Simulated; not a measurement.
**HO: a trial structure relaxed**

Where does HO go from the start given, NaTl (B32) type (Fd-3m, No. 227)?

Computed with an electronic-structure code (DFT PBE, scalar-relativistic, plane waves, PAW, unless a step's input says otherwise).

1 further run of the same task is left out (set aside as unsound or not needed).

**1. Starting point**

It takes space group Fd-3m (No. 227, cubic). Conventional cell: a = 5.153 Å, b = 5.153 Å, c = 5.153 Å, α = 90.00°, β = 90.00°, γ = 90.00°. Around H (site symmetry -43m) lie 4 H at 2.23 Å and 4 O at 2.23 Å. O (site symmetry -43m) has 4 H at 2.23 Å and 4 O at 2.23 Å as nearest neighbours.

Structure file:

```xyz
4
Lattice="0.0000 2.5767 2.5767 2.5767 0.0000 2.5767 2.5767 2.5767 0.0000" Properties=species:S:1:pos:R:3 pbc="T T T"
H     2.5767    2.5767    2.5767
H     3.8650    3.8650    3.8650
O     0.0000    0.0000    0.0000
O     1.2883    1.2883    1.2883
```

**2. A first look at the start**

Contents of input.yaml:

```yaml
crystal:
  lattice:
    - [0.0, 2.5766900585, 2.5766900585]
    - [2.5766900585, 0.0, 2.5766900585]
    - [2.5766900585, 2.5766900585, 0.0]
  atoms:
    - { symbol: H, position: [0.5, 0.5, 0.5] }
    - { symbol: H, position: [0.75, 0.75, 0.75] }
    - { symbol: O, position: [0.0, 0.0, 0.0] }
    - { symbol: O, position: [0.25, 0.25, 0.25] }
basis:
  ecutwfc: 420
kpoints:
  mp_grid: { grid: [6, 6, 6] }
hamiltonian:
  xc: pbe
scf:
  occupations: { method: gaussian, width: 0.1 }
  lower_state_search: "off"
output:
  forces: true
  stress: true
  eigenvalues: true
```

Run with:

```
$ dft run input.yaml --threads 1 --pin off --max-ram 2560MiB --backend cpu --events-out ev --progress --plain --runs-dir out
```

Output (excerpt; [...] marks lines left out):

```text
[...]
SCF converged after 6 iterations
Free energy (F): -1153.658871 eV
[...]
E sigma→0 (E₀):  -1153.647476 eV
Entropy (-TS):   -0.022790 eV (-5.698 meV/atom)
Fermi energy:    0.595952 eV
[...]
--- Forces (eV/Å), atoms counted from 1 ---
  atom   1  H      0.00000000    -0.00000000    -0.00000000
  atom   2  H     -0.00000000     0.00000000     0.00000000
  atom   3  O      0.00000000     0.00000000    -0.00000000
  atom   4  O      0.00000000     0.00000000    -0.00000000
[...]
--- Stress (GPa, compression-positive) ---
      -19.949609       0.000000      -0.000000
        0.000000     -19.949609       0.000000
        0.000000       0.000000     -19.949609
  P = ⅓ Tr σ = -19.9496 GPa (-199.496 kbar)
--- Band table (eV; the first three rows and the last of 16) ---
  k-point 0: bands = ["-17.8262", "-14.2156", "-1.7860", "-1.7860", "-1.7860", "-1.6886", "-0.0578", "-0.0578", "-0.0578", "4.1484", "15.6539"]
[...]
```

It took 0.52 s on 1 thread of Arm Neoverse V2, shared host; peak memory 0.24 GiB.

The probe gives pressure -19.9 GPa, largest force 0.00 eV/Å, gap on this mesh none (metal). With stress or forces this large, a rough relaxation on a coarse mesh goes ahead of the careful one.

(Part 1 of 4 ends here.)
